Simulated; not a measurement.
# ZnO4: testing the lowest cell of a search, part 3 of 4

Aim: test the lowest cell that a structure search found for ZnO4, compute its properties.

DFT PBE, scalar-relativistic, plane waves, PAW. The steps go on from the part before.

## Step 4: Strained cells: the elastic tensor

input.yaml reads:

```yaml
crystal:
  lattice:
    - [6.1343460671, 0.0, 0.0046437375]
    - [0.0, 4.8429254587, 0.0]
    - [-1.3726869786, 0.0, 4.6314628836]
  atoms:
    - { symbol: Zn, position: [0.0, 0.5, 0.5] }
    - { symbol: Zn, position: [0.0, 1.0, 1.0] }
    - { symbol: O, position: [0.0326159795, 0.8977049524, 0.4088358251] }
    - { symbol: O, position: [0.9673840205, 0.1022950476, 0.5911641749] }
    - { symbol: O, position: [0.9673840205, 0.3977049524, 0.0911641749] }
    - { symbol: O, position: [0.0326159795, 0.6022950476, 0.9088358251] }
    - { symbol: O, position: [0.447421204, 0.0726994019, 0.0638123874], spin: 0.57 }
    - { symbol: O, position: [0.552578796, 0.9273005981, 0.9361876126], spin: 0.57 }
    - { symbol: O, position: [0.552578796, 0.5726994019, 0.4361876126], spin: 0.57 }
    - { symbol: O, position: [0.447421204, 0.4273005981, 0.5638123874], spin: 0.57 }
basis:
  ecutwfc: 420
kpoints:
  mp_grid: { grid: [6, 6, 8] }
hamiltonian:
  xc: pbe
scf:
  occupations: { method: gaussian, width: 0.1 }
output:
  forces: true
  stress: true
  eigenvalues: true
  populations: true
magnetization:
  spin_polarized: true
elastic:
  mode: relaxed_ion
  amplitude: 0.005
  stencil: two_point
```

The run is started by

```console
$ dft run input.yaml --threads 1 --pin off --max-ram 2560MiB --backend cpu --events-out ev --progress --plain --runs-dir out
```

Log:

```text
Warning: RAYON_NUM_THREADS=4 ignored (pool sized by the plan → 1); use --threads N
Engine: dft, x86_64-unknown-linux-gnu
Pseudopotentials: kind: paw
Pseudopotential: Zn, paw, valence charge 12, recommended cutoff 420 eV (normal), Zn.paw
Pseudopotential: O, paw, valence charge 6, recommended cutoff 420 eV (normal), O.paw
Functional definition: PBE
  parameter kappa = 0.804
  parameter beta = 0.06672455060314922
  exchange = pbe_x(kappa = kappa, mu = beta*pi^2/3)
  correlation = pbe_c(beta = beta)
Crystal: 10 atoms, lattice volume = 137.623 Å³
Basis set: ecut = 420 eV, 2687 PW (Γ), exchange–correlation on 90×72×72 points (8 copies of the dense FFT grid, shifted against one another)
Bands: 48, of which v1, the nominal top of the filled ones, is band 36 counted from 1 (35 counted from 0)
Symmetry: 4 space group operations
Space group: P21/c (ITA 14), of the structure as read, at distance tolerance 5.2e-5 Å
Magnetic group: BNS 14.75 (UNI 82), of the structure as read, at distance tolerance 5.2e-5 Å
k-points: 104 of 288
Non-local potential: Zn, projectors of the file, l = 0: 2, l = 1: 2, l = 2: 3, l = 3: 1
Non-local potential: O, projectors of the file, l = 0: 2, l = 1: 2, l = 2: 1
PAW form: soft (Blöchl's): semilocal exchange-correlation on the pseudo side does not see the compensation charge
PAW one-centre angular grid: Zn, 590 points (default); XC on 64 Gauss nodes
PAW one-centre angular grid: O, 110 points (default); XC on 64 Gauss nodes
Initial density: superposition of atomic densities (chi_scale 0.1, normalization cell, long waves kept (reshape's long-wave potential 0.50 eV rms))
Starting moments: Σ|m| = 2.28 μB on 4 of 10 sites
Initial wavefunctions: pseudopotential atomic-orbital guess
Functional: x = pbe(κ = 0.804, μ = 0.2195149727645171), c = pbe(β = 0.06672455060314922)
SCF 1 converged in 19 iterations: F = -11160.875425 eV  dr2 = 3.22e-9
a single point of the input's cell can leave the moments in the input for a lower state (scf.lower_state_search): this run first made a single point of its cell. This run's own SCFs start from the density of the state that the single point found, with the moments in the input. The single point stayed on the moments in the input.
Initial density: read from a saved state, or passed on in memory by an earlier SCF of this step, an earlier step, the calling program or the single point that the run made first
Stability of the state it starts from, as read at its close in the collinear treatment: not read negative (Ritz values of 1 − χ₀K, real part plus size of imaginary part, from 0.75 to 0.91, by its mixing steps under the symmetry group of the SCF that read it); its run was given moments
Starting moments: Σ|m| = 2.28 μB on 4 of 10 sites; this step starts from the density that it was given
iter 1 solved again at ethr=1.01e-7 eV; its pass at ethr=3.10e-3 eV (dr2=7.26e-5 eV) is discarded
SCF iter   1: F=—  HF=-11160.875424 eV  |F-HF|=—  |Δ(HF+E_count)|=         —  Δρ=2.90e-6 (↑2.80e-6 ↓2.90e-6)  dr2=3.17e-9  dr2_m=9.13e-9  M=3.841 μB ∫|m|=3.923 μB  β_m=0.30  ethr=1.01e-7  ⟨swp⟩=2.9  Hψ=64429  notcnv=0
eigensolver tolerance schedule: the retry pair's looser diagonalisation over-reported the residual by 22858.71 of it (diagonalisation noise at 2.90 of the residual, at the tolerance the schedule requests for it); recorded, not acted on — ethr = c·dr2/N_el stays at c = 1.0e-1
preconditioner: auto → none  [metal: Δε(μ)=0.010 eV  Ē_g=14.170 eV  σ=0.100 eV  W_gap=0.06  n_scr=30 (ndim 8)  ℏωp=26.9 eV  f_vac=0.190  D(μ)=2.28/eV (n_scr^D=12)]
SCF iter   2: F=—  HF=-11160.875425 eV  |F-HF|=—  |Δ(HF+E_count)|=   1.94e-7  Δρ=2.26e-6 (↑2.26e-6 ↓2.18e-6)  dr2=5.57e-10  dr2_m=6.07e-9  M=3.841 μB ∫|m|=3.923 μB  β_m=0.52  ethr=4.41e-12  ⟨swp⟩=3.0  Hψ=21889  notcnv=0
SCF iter   3: F=—  HF=-11160.875425 eV  |F-HF|=—  |Δ(HF+E_count)|=   4.07e-9  Δρ=2.04e-6 (↑9.64e-7 ↓2.04e-6)  dr2=4.28e-9  dr2_m=2.49e-9  M=3.841 μB ∫|m|=3.923 μB  β_m=0.58  ethr=7.74e-13 (applied; sched 1.00e-12)  ⟨swp⟩=2.0  Hψ=17079  notcnv=0
SCF iter   4: F=—  HF=-11160.875425 eV  |F-HF|=—  |Δ(HF+E_count)|=   5.74e-9  Δρ=2.99e-6 (↑1.97e-6 ↓2.99e-6)  dr2=4.30e-8  dr2_m=1.58e-9  M=3.841 μB ∫|m|=3.923 μB  β_m=0.37  ethr=1.00e-12  ⟨swp⟩=2.4  Hψ=17840  notcnv=0  recentre
SCF iter   5: F=—  HF=-11160.875425 eV  |F-HF|=—  |Δ(HF+E_count)|=   5.08e-9  Δρ=1.95e-7 (↑1.95e-7 ↓1.45e-7)  dr2=8.58e-11  dr2_m=1.62e-11  M=3.841 μB ∫|m|=3.923 μB  β_m=0.44  ethr=1.00e-12  ⟨swp⟩=2.0  Hψ=17534  notcnv=0
SCF iter   6: F=—  HF=-11160.875425 eV  |F-HF|=—  |Δ(HF+E_count)|=  4.55e-11  Δρ=1.17e-7 (↑1.17e-7 ↓1.02e-7)  dr2=2.34e-11  dr2_m=7.26e-12  M=3.841 μB ∫|m|=3.923 μB  β_m=0.61  ethr=1.19e-13 (applied; sched 1.00e-12)  ⟨swp⟩=2.8  Hψ=17067  notcnv=0
SCF iter   7: F=—  HF=-11160.875425 eV  |F-HF|=—  |Δ(HF+E_count)|=  2.36e-11  Δρ=3.00e-8 (↑2.17e-8 ↓3.00e-8)  dr2=2.39e-12  dr2_m=4.34e-13  M=3.841 μB ∫|m|=3.923 μB  β_m=0.69  ethr=3.24e-14 (applied; sched 1.00e-12)  ⟨swp⟩=2.0  Hψ=15896  notcnv=0
SCF iter   8: F=-11160.875425 eV  HF=-11160.875425 eV  |F-HF|=1.82e-12  |Δ(HF+E_count)|=  1.82e-12  Δρ=6.63e-9 (↑5.16e-9 ↓6.63e-9)  dr2=8.71e-14  dr2_m=1.36e-14  M=3.841 μB ∫|m|=3.923 μB  ethr=1.00e-12  ⟨swp⟩=2.7  Hψ=35239  notcnv=0
SCF 2 converged in 8 iterations: F = -11160.875425 eV  dr2 = 8.71e-14
relax step   1: F+E_penalty+E_count = -11160.87542458 eV  Δ(F+E_penalty+E_count) = +0.000e0 eV  max|allowed force component| = 1.574e-3 eV/Å  Δτ_max = 0.0000 Å  (8 SCF iters, accepted)
Initial density: handed on by an earlier stage of this run
Initial wavefunctions: pseudopotential atomic-orbital guess (no wavefunctions were taken with the density)
iter 1 solved again at ethr=5.02e-7 eV; its pass at ethr=3.10e-3 eV (dr2=3.61e-4 eV) is discarded
SCF iter   1: F=—  HF=-11160.875560 eV  |F-HF|=—  |Δ(HF+E_count)|=         —  Δρ=3.19e-4 (↑3.19e-4 ↓3.01e-4)  dr2=2.99e-4  dr2_m=4.51e-6  M=3.840 μB ∫|m|=3.922 μB  β_m=0.30  ethr=5.02e-7  ⟨swp⟩=2.8  Hψ=62203  notcnv=0
preconditioner: auto → none  [metal: Δε(μ)=0.010 eV  Ē_g=14.170 eV  σ=0.100 eV  W_gap=0.06  n_scr=30 (ndim 8)  ℏωp=26.9 eV  f_vac=0.190  D(μ)=2.29/eV (n_scr^D=12)]
SCF iter   2: F=—  HF=-11160.875468 eV  |F-HF|=—  |Δ(HF+E_count)|=   9.14e-5  Δρ=1.90e-4 (↑1.90e-4 ↓1.83e-4)  dr2=1.28e-4  dr2_m=3.21e-6  M=3.842 μB ∫|m|=3.925 μB  β_m=0.40  ethr=4.16e-7  ⟨swp⟩=1.3  Hψ=10084  notcnv=0
SCF iter   3: F=—  HF=-11160.875456 eV  |F-HF|=—  |Δ(HF+E_count)|=   1.26e-5  Δρ=2.29e-4 (↑1.36e-4 ↓2.29e-4)  dr2=2.33e-4  dr2_m=8.07e-6  M=3.837 μB ∫|m|=3.920 μB  β_m=0.33  ethr=1.77e-7  ⟨swp⟩=2.3  Hψ=16207  notcnv=0
SCF iter   4: F=—  HF=-11160.875426 eV  |F-HF|=—  |Δ(HF+E_count)|=   2.99e-5  Δρ=2.13e-5 (↑2.06e-5 ↓2.13e-5)  dr2=3.14e-7  dr2_m=2.18e-7  M=3.841 μB ∫|m|=3.923 μB  β_m=0.44  ethr=1.77e-7  ⟨swp⟩=1.0  Hψ=10050  notcnv=0
SCF iter   5: F=—  HF=-11160.875425 eV  |F-HF|=—  |Δ(HF+E_count)|=   1.03e-6  Δρ=1.16e-5 (↑9.36e-6 ↓1.16e-5)  dr2=8.20e-8  dr2_m=5.68e-8  M=3.841 μB ∫|m|=3.923 μB  β_m=0.48  ethr=4.36e-10  ⟨swp⟩=2.0  Hψ=16228  notcnv=0
SCF iter   6: F=—  HF=-11160.875425 eV  |F-HF|=—  |Δ(HF+E_count)|=   9.64e-8  Δρ=3.18e-6 (↑2.08e-6 ↓3.18e-6)  dr2=5.53e-9  dr2_m=5.41e-9  M=3.841 μB ∫|m|=3.923 μB  β_m=0.49  ethr=1.14e-10  ⟨swp⟩=2.0  Hψ=16190  notcnv=0
SCF iter   7: F=—  HF=-11160.875425 eV  |F-HF|=—  |Δ(HF+E_count)|=   3.17e-9  Δρ=7.29e-7 (↑7.29e-7 ↓6.28e-7)  dr2=1.38e-10  dr2_m=5.08e-10  M=3.841 μB ∫|m|=3.923 μB  β_m=0.57  ethr=7.68e-12  ⟨swp⟩=2.0  Hψ=16064  notcnv=0
SCF iter   8: F=—  HF=-11160.875425 eV  |F-HF|=—  |Δ(HF+E_count)|=  2.26e-10  Δρ=2.84e-7 (↑2.84e-7 ↓1.73e-7)  dr2=2.87e-11  dr2_m=4.68e-11  M=3.841 μB ∫|m|=3.923 μB  β_m=0.71  ethr=1.92e-13 (applied; sched 1.00e-12)  ⟨swp⟩=2.0  Hψ=17573  notcnv=0
SCF iter   9: F=—  HF=-11160.875425 eV  |F-HF|=—  |Δ(HF+E_count)|=  4.37e-11  Δρ=4.69e-8 (↑2.50e-8 ↓4.69e-8)  dr2=2.36e-12  dr2_m=9.87e-13  M=3.841 μB ∫|m|=3.923 μB  β_m=0.69  ethr=3.98e-14 (applied; sched 1.00e-12)  ⟨swp⟩=2.0  Hψ=17304  notcnv=0
SCF iter  10: F=—  HF=-11160.875425 eV  |F-HF|=—  |Δ(HF+E_count)|=  1.82e-12  Δρ=1.58e-8 (↑1.34e-8 ↓1.58e-8)  dr2=1.63e-13  dr2_m=2.42e-13  M=3.841 μB ∫|m|=3.923 μB  β_m=0.85  ethr=3.28e-15 (applied; sched 1.00e-12)  ⟨swp⟩=2.0  Hψ=16605  notcnv=0
SCF iter  11: F=—  HF=-11160.875425 eV  |F-HF|=—  |Δ(HF+E_count)|=    0.00e0  Δρ=6.39e-9 (↑5.60e-9 ↓6.39e-9)  dr2=1.06e-13  dr2_m=1.98e-14  M=3.841 μB ∫|m|=3.923 μB  β_m=0.81  ethr=1.00e-12  ⟨swp⟩=3.3  Hψ=26026  notcnv=0
SCF iter  12: F=—  HF=-11160.875425 eV  |F-HF|=—  |Δ(HF+E_count)|=  1.82e-12  Δρ=1.43e-8 (↑5.25e-9 ↓1.43e-8)  dr2=7.50e-13  dr2_m=3.24e-14  M=3.841 μB ∫|m|=3.923 μB  β_m=0.52  ethr=1.00e-12  ⟨swp⟩=3.0  Hψ=25829  notcnv=0  recentre
SCF iter  13: F=-11160.875425 eV  HF=-11160.875425 eV  |F-HF|=1.82e-12  |Δ(HF+E_count)|=  1.82e-12  Δρ=2.89e-9 (↑2.87e-9 ↓2.89e-9)  dr2=2.95e-14  dr2_m=4.49e-15  M=3.841 μB ∫|m|=3.923 μB  ethr=1.00e-12  ⟨swp⟩=2.0  Hψ=28291  notcnv=0
SCF 3 converged in 13 iterations: F = -11160.875425 eV  dr2 = 2.95e-14
relax step   2: F+E_penalty+E_count = -11160.87542477 eV  Δ(F+E_penalty+E_count) = -1.968e-7 eV  max|allowed force component| = 9.478e-4 eV/Å  Δτ_max = 0.0003 Å  (13 SCF iters, accepted)
Initial wavefunctions: those handed on with the density
iter 1 solved again at ethr=3.44e-11 eV; its pass at ethr=3.10e-3 eV (dr2=2.48e-8 eV) is discarded
SCF iter   1: F=—  HF=-11160.875425 eV  |F-HF|=—  |Δ(HF+E_count)|=         —  Δρ=1.04e-5 (↑1.04e-5 ↓5.43e-6)  dr2=2.76e-8  dr2_m=5.64e-8  M=3.841 μB ∫|m|=3.923 μB  β_m=0.30  ethr=3.44e-11  ⟨swp⟩=2.6  Hψ=38963  notcnv=0
preconditioner: auto → none  [metal: Δε(μ)=0.010 eV  Ē_g=14.171 eV  σ=0.100 eV  W_gap=0.06  n_scr=30 (ndim 8)  ℏωp=26.9 eV  f_vac=0.190  D(μ)=2.28/eV (n_scr^D=12)]
SCF iter   2: F=—  HF=-11160.875425 eV  |F-HF|=—  |Δ(HF+E_count)|=   2.23e-8  Δρ=7.34e-6 (↑7.34e-6 ↓3.89e-6)  dr2=9.62e-9  dr2_m=3.04e-8  M=3.841 μB ∫|m|=3.923 μB  β_m=0.60  ethr=3.44e-11  ⟨swp⟩=2.0  Hψ=14475  notcnv=0
SCF iter   3: F=—  HF=-11160.875425 eV  |F-HF|=—  |Δ(HF+E_count)|=   3.52e-8  Δρ=3.41e-6 (↑2.33e-6 ↓3.41e-6)  dr2=4.91e-8  dr2_m=2.58e-9  M=3.841 μB ∫|m|=3.923 μB  β_m=0.46  ethr=1.34e-11  ⟨swp⟩=2.0  Hψ=16647  notcnv=0
SCF iter   4: F=—  HF=-11160.875425 eV  |F-HF|=—  |Δ(HF+E_count)|=   3.08e-9  Δρ=2.45e-6 (↑1.17e-6 ↓2.45e-6)  dr2=2.26e-8  dr2_m=1.34e-9  M=3.841 μB ∫|m|=3.923 μB  β_m=0.34  ethr=1.34e-11  ⟨swp⟩=2.0  Hψ=16118  notcnv=0
SCF iter   5: F=—  HF=-11160.875425 eV  |F-HF|=—  |Δ(HF+E_count)|=   2.11e-9  Δρ=8.26e-7 (↑3.89e-7 ↓8.26e-7)  dr2=1.74e-9  dr2_m=2.34e-10  M=3.841 μB ∫|m|=3.923 μB  β_m=0.43  ethr=1.34e-11  ⟨swp⟩=1.0  Hψ=9022  notcnv=0
SCF iter   6: F=—  HF=-11160.875425 eV  |F-HF|=—  |Δ(HF+E_count)|=  8.37e-11  Δρ=2.70e-7 (↑1.52e-7 ↓2.70e-7)  dr2=6.69e-11  dr2_m=3.78e-11  M=3.841 μB ∫|m|=3.923 μB  β_m=0.53  ethr=2.41e-12  ⟨swp⟩=1.0  Hψ=9023  notcnv=0
SCF iter   7: F=—  HF=-11160.875425 eV  |F-HF|=—  |Δ(HF+E_count)|=  2.55e-11  Δρ=4.03e-8 (↑3.90e-8 ↓4.03e-8)  dr2=4.44e-13  dr2_m=1.54e-12  M=3.841 μB ∫|m|=3.923 μB  β_m=0.64  ethr=9.29e-14 (applied; sched 1.00e-12)  ⟨swp⟩=2.0  Hψ=15413  notcnv=0
SCF iter   8: F=-11160.875425 eV  HF=-11160.875425 eV  |F-HF|=1.82e-12  |Δ(HF+E_count)|=  3.64e-12  Δρ=9.67e-9 (↑6.76e-9 ↓9.67e-9)  dr2=9.03e-14  dr2_m=6.98e-14  M=3.841 μB ∫|m|=3.923 μB  ethr=1.00e-12  ⟨swp⟩=4.0  Hψ=31676  notcnv=0
SCF 4 converged in 8 iterations: F = -11160.875425 eV  dr2 = 9.03e-14
relax step   3: F+E_penalty+E_count = -11160.87542486 eV  Δ(F+E_penalty+E_count) = -8.045e-8 eV  max|allowed force component| = 3.645e-4 eV/Å  Δτ_max = 0.0001 Å  (8 SCF iters, accepted)
[... 9 lines left out ...]
relax step   4: F+E_penalty+E_count = -11160.87542487 eV  Δ(F+E_penalty+E_count) = -1.353e-8 eV  max|allowed force component| = 4.223e-5 eV/Å  Δτ_max = 0.0000 Å  (8 SCF iters, accepted)
[... 34 lines left out ...]
relax step   1: F+E_penalty+E_count = -11160.87459592 eV  Δ(F+E_penalty+E_count) = +0.000e0 eV  max|allowed force component| = 1.241e-1 eV/Å  Δτ_max = 0.0000 Å  (16 SCF iters, accepted)
[... 16 lines left out ...]
relax step   2: F+E_penalty+E_count = -11160.87518204 eV  Δ(F+E_penalty+E_count) = -5.861e-4 eV  max|allowed force component| = 1.828e-2 eV/Å  Δτ_max = 0.0028 Å  (13 SCF iters, accepted)
[... 15 lines left out ...]
relax step   3: F+E_penalty+E_count = -11160.87521644 eV  Δ(F+E_penalty+E_count) = -3.441e-5 eV  max|allowed force component| = 4.445e-3 eV/Å  Δτ_max = 0.0019 Å  (13 SCF iters, accepted)
SCF iter   1: F=—  HF=-11160.875229 eV  |F-HF|=—  |Δ(HF+E_count)|=         —  Δρ=1.66e-4 (↑1.66e-4 ↓1.41e-4)  dr2=2.11e-5  dr2_m=3.08e-6  M=3.840 μB ∫|m|=3.923 μB  β_m=0.30  ethr=1.14e-7  ⟨swp⟩=4.0  Hψ=23638  notcnv=0  defer=928
preconditioner: auto → none  [metal: Δε(μ)=0.007 eV  Ē_g=14.187 eV  σ=0.100 eV  W_gap=0.04  n_scr=30 (ndim 8)  ℏωp=26.9 eV  f_vac=0.188  D(μ)=2.33/eV (n_scr^D=12)]
SCF iter   2: F=—  HF=-11160.875230 eV  |F-HF|=—  |Δ(HF+E_count)|=   1.60e-6  Δρ=1.16e-4 (↑1.16e-4 ↓1.00e-4)  dr2=1.17e-5  dr2_m=1.63e-6  M=3.839 μB ∫|m|=3.922 μB  β_m=0.49  ethr=2.94e-8  ⟨swp⟩=1.0  Hψ=11648  notcnv=0  defer=928
SCF iter   3: F=—  HF=-11160.875234 eV  |F-HF|=—  |Δ(HF+E_count)|=   3.60e-6  Δρ=9.26e-5 (↑6.91e-5 ↓9.26e-5)  dr2=2.98e-5  dr2_m=1.57e-6  M=3.841 μB ∫|m|=3.924 μB  β_m=0.43  ethr=1.62e-8  ⟨swp⟩=2.8  Hψ=15942  notcnv=0  defer=928  recentre
SCF iter   4: F=—  HF=-11160.875232 eV  |F-HF|=—  |Δ(HF+E_count)|=   2.05e-6  Δρ=8.47e-6 (↑6.93e-6 ↓8.47e-6)  dr2=1.05e-7  dr2_m=3.86e-8  M=3.840 μB ∫|m|=3.922 μB  β_m=0.41  ethr=1.62e-8  ⟨swp⟩=2.0  Hψ=12332  notcnv=0  defer=928
SCF iter   5: F=—  HF=-11160.875232 eV  |F-HF|=—  |Δ(HF+E_count)|=   3.56e-8  Δρ=4.88e-6 (↑4.05e-6 ↓4.88e-6)  dr2=1.25e-8  dr2_m=1.55e-8  M=3.840 μB ∫|m|=3.922 μB  β_m=0.55  ethr=1.46e-10  ⟨swp⟩=2.0  Hψ=14635  notcnv=0  defer=928
SCF iter   6: F=—  HF=-11160.875232 eV  |F-HF|=—  |Δ(HF+E_count)|=   1.28e-8  Δρ=1.27e-6 (↑1.15e-6 ↓1.27e-6)  dr2=5.71e-10  dr2_m=1.47e-9  M=3.840 μB ∫|m|=3.922 μB  β_m=0.60  ethr=1.74e-11  ⟨swp⟩=2.1  Hψ=16436  notcnv=0  defer=928
SCF iter   7: F=—  HF=-11160.875232 eV  |F-HF|=—  |Δ(HF+E_count)|=   1.10e-9  Δρ=3.65e-7 (↑3.40e-7 ↓3.65e-7)  dr2=9.92e-11  dr2_m=1.06e-10  M=3.840 μB ∫|m|=3.922 μB  β_m=0.61  ethr=7.93e-13 (applied; sched 1.00e-12)  ⟨swp⟩=2.2  Hψ=16840  notcnv=0  defer=958
SCF iter   8: F=—  HF=-11160.875232 eV  |F-HF|=—  |Δ(HF+E_count)|=  5.09e-11  Δρ=1.42e-7 (↑1.42e-7 ↓1.23e-7)  dr2=1.24e-11  dr2_m=1.41e-11  M=3.840 μB ∫|m|=3.922 μB  β_m=0.67  ethr=1.38e-13 (applied; sched 1.00e-12)  ⟨swp⟩=2.0  Hψ=16542  notcnv=0  defer=965
SCF iter   9: F=—  HF=-11160.875232 eV  |F-HF|=—  |Δ(HF+E_count)|=  1.09e-11  Δρ=4.27e-8 (↑2.93e-8 ↓4.27e-8)  dr2=7.58e-13  dr2_m=1.31e-12  M=3.840 μB ∫|m|=3.922 μB  β_m=0.75  ethr=1.72e-14 (applied; sched 1.00e-12)  ⟨swp⟩=2.0  Hψ=16282  notcnv=0  defer=965
SCF iter  10: F=—  HF=-11160.875232 eV  |F-HF|=—  |Δ(HF+E_count)|=   1.64e-9  Δρ=1.22e-8 (↑9.38e-9 ↓1.22e-8)  dr2=6.27e-14  dr2_m=1.33e-13  M=3.840 μB ∫|m|=3.922 μB  β_m=0.88  ethr=1.00e-12  ⟨swp⟩=4.3  Hψ=32677  notcnv=0
SCF iter  11: F=-11160.875232 eV  HF=-11160.875232 eV  |F-HF|=1.82e-12  |Δ(HF+E_count)|=  3.64e-12  Δρ=4.23e-9 (↑1.48e-9 ↓4.23e-9)  dr2=3.52e-14  dr2_m=7.07e-15  M=3.840 μB ∫|m|=3.922 μB  ethr=1.00e-12  ⟨swp⟩=3.0  Hψ=25843  notcnv=0
SCF 10 converged in 11 iterations: F = -11160.875232 eV  dr2 = 3.52e-14
relax step   4: F+E_penalty+E_count = -11160.87523202 eV  Δ(F+E_penalty+E_count) = -1.557e-5 eV  max|allowed force component| = 3.483e-3 eV/Å  Δτ_max = 0.0010 Å  (11 SCF iters, accepted)
SCF iter   1: F=—  HF=-11160.875241 eV  |F-HF|=—  |Δ(HF+E_count)|=         —  Δρ=3.88e-4 (↑3.88e-4 ↓3.44e-4)  dr2=1.22e-4  dr2_m=6.17e-6  M=3.841 μB ∫|m|=3.923 μB  β_m=0.30  ethr=1.64e-6  ⟨swp⟩=4.1  Hψ=22738  notcnv=0  defer=961
preconditioner: auto → none  [metal: Δε(μ)=0.010 eV  Ē_g=14.185 eV  σ=0.100 eV  W_gap=0.05  n_scr=30 (ndim 8)  ℏωp=26.9 eV  f_vac=0.187  D(μ)=2.33/eV (n_scr^D=12)]
SCF iter   2: F=—  HF=-11160.875244 eV  |F-HF|=—  |Δ(HF+E_count)|=   2.76e-6  Δρ=2.68e-4 (↑2.68e-4 ↓2.37e-4)  dr2=5.82e-5  dr2_m=3.26e-6  M=3.840 μB ∫|m|=3.923 μB  β_m=0.56  ethr=1.70e-7  ⟨swp⟩=1.0  Hψ=11648  notcnv=0  defer=961
Step cancelled. What follows is not a result of the run: it is the report of the last solve that finished, which converged after 11 SCF iterations.
Magnetization: 3.8397 μB (37.9199 up, 34.0801 down)
Absolute magnetization: 3.9253 μB (∫|ρ↑−ρ↓|, with the PAW one-centre terms)
Spin contamination: 0.0163 ħ² per cell (⟨S²⟩ above its minimum at these occupations)
Per-site moments (μB) at R_I (Å): [(0.010205639054160543, 0.8209616130484159), (0.010205639054160498, 0.8209616130484159), (0.03628018075989591, 0.5998801657718876), (0.036280180759895926, 0.5998801657718876), (0.03628018075989577, 0.5998801657718871), (0.036280180759895767, 0.5998801657718871), (0.5164185258493345, 0.5082519317544973), (0.5164185258493342, 0.5082519317544973), (0.5164185258493343, 0.5082519317544972), (0.5164185258493346, 0.5082519317544972)]
Free energy (F): -11160.875232 eV
Harris-Foulkes:  -11160.875232 eV  (|F-HF|=1.82e-12)
Internal energy: -11160.863570 eV  (E = F + TS)
E sigma→0 (E₀):  -11160.869401 eV
Entropy (-TS):   -0.011662 eV (-1.166 meV/atom)
Fermi energy:    3.660935 eV
--- Per-component energies (eV) ---
  E_band       = -357.850321
  E_kinetic    = 1636.386937
  E_local      = -7954.297546  (includes V_loc(G=0)·N_el)
  E_nonlocal   = 1627.318647
  E_hartree    = 3129.034097
  E_xc         = -849.655839
  E_vxc        = -836.948584  (∫ρ·V_xc dr)
  E_paw        = -4924.154507  (= ΣΔE_a)
  E_vpaw       = -1088.396213  (= ΣTr[D̂ρ^β])
  E_aug_tail   = 0.018239  (compensation charges beyond the density's cutoff)
  E_ewald      = -3825.513597
  E_smearing   = -0.011662  (= −TS)
  E_closure    = -0.000000  (closes the sum)
  Σ components = -11160.875232   (vs F -11160.875232, Δ=0.00e0)
--- Forces (eV/Å), atoms counted from 1 ---
  atom   1  Zn    -0.00000000     0.00000000     0.00000000
  atom   2  Zn    -0.00000000     0.00000000     0.00000000
  atom   3  O      0.00348282     0.00168556    -0.00005833
  atom   4  O     -0.00348282    -0.00168556     0.00005833
  atom   5  O     -0.00348282     0.00168556     0.00005833
  atom   6  O      0.00348282    -0.00168556    -0.00005833
  atom   7  O     -0.00325354     0.00314527     0.00278293
  atom   8  O      0.00325354    -0.00314527    -0.00278293
  atom   9  O      0.00325354     0.00314527    -0.00278293
  atom  10  O     -0.00325354    -0.00314527     0.00278293
  max |Σ_I F_I| component: 4.34e-19 eV/Å
End of that report.
Error: SIGTERM received: cancelled by the caller after 2 completed SCF iterations
```

Wall time 25 min (1 thread of Intel Xeon at 2.50GHz (Skylake/Cascade Lake), shared host).

Time ran out before the run ended; nothing from it is used below.

(Part 3 of 4 ends here.)
